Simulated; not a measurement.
# ZrSi: the cost of one run

Computed with an electronic-structure code (DFT PBE0, scalar-relativistic, plane waves, PAW, unless a step's input says otherwise).

## (1) Starting point

Symmetry: F-43m, No. 216, cubic system. The conventional cell has a = 5.842 Å, b = 5.842 Å, c = 5.842 Å, α = 90.00°, β = 90.00°, γ = 90.00°. Zr (site symmetry -43m) is surrounded by 4 Si at 2.53 Å. Si (site symmetry -43m) is surrounded by 4 Zr at 2.53 Å.

Structure file:

```cif
data_structure
_symmetry_space_group_name_H-M 'P 1'
_symmetry_Int_Tables_number 1
_cell_length_a 4.1308
_cell_length_b 4.1308
_cell_length_c 4.1308
_cell_angle_alpha 60.000
_cell_angle_beta 60.000
_cell_angle_gamma 60.000
_cell_volume 49.84
loop_
_atom_site_label
_atom_site_type_symbol
_atom_site_fract_x
_atom_site_fract_y
_atom_site_fract_z
_atom_site_occupancy
Zr1 Zr 0.00000 0.00000 0.00000 1
Si1 Si 0.25000 0.25000 0.25000 1
```

This is a trial structure built by rule; it need not be a known or stable form of this composition.

The cell is the ideal cubic zincblende prototype; whether it is the stable structure of this composition wasn't checked.

## (2) Seeking zero pressure, try 1

The input, input.yaml:

```yaml
crystal:
  lattice:
    - [0.0, 2.9209304819, 2.9209304819]
    - [2.9209304819, 0.0, 2.9209304819]
    - [2.9209304819, 2.9209304819, 0.0]
  atoms:
    - { symbol: Zr, position: [0.0, 0.0, 0.0] }
    - { symbol: Si, position: [0.25, 0.25, 0.25] }
basis:
  ecutwfc: 420
kpoints:
  mp_grid: { grid: [6, 6, 6] }
hamiltonian:
  xc: pbe0
scf:
  occupations: { method: gaussian, width: 0.05 }
output:
  forces: true
  stress: true
  eigenvalues: true
```

Started as:

```
> dft run input.yaml --threads 4 --pin off --max-ram 12288MiB --backend cpu --events-out ev --progress --plain --runs-dir out
```

**Question.** How long does this run take on 4 threads of Intel Xeon Platinum 8259CL at 2.50GHz (Skylake/Cascade Lake), shared host, and how much memory does it need?

About 24 s, with a peak of 1.6 GiB.
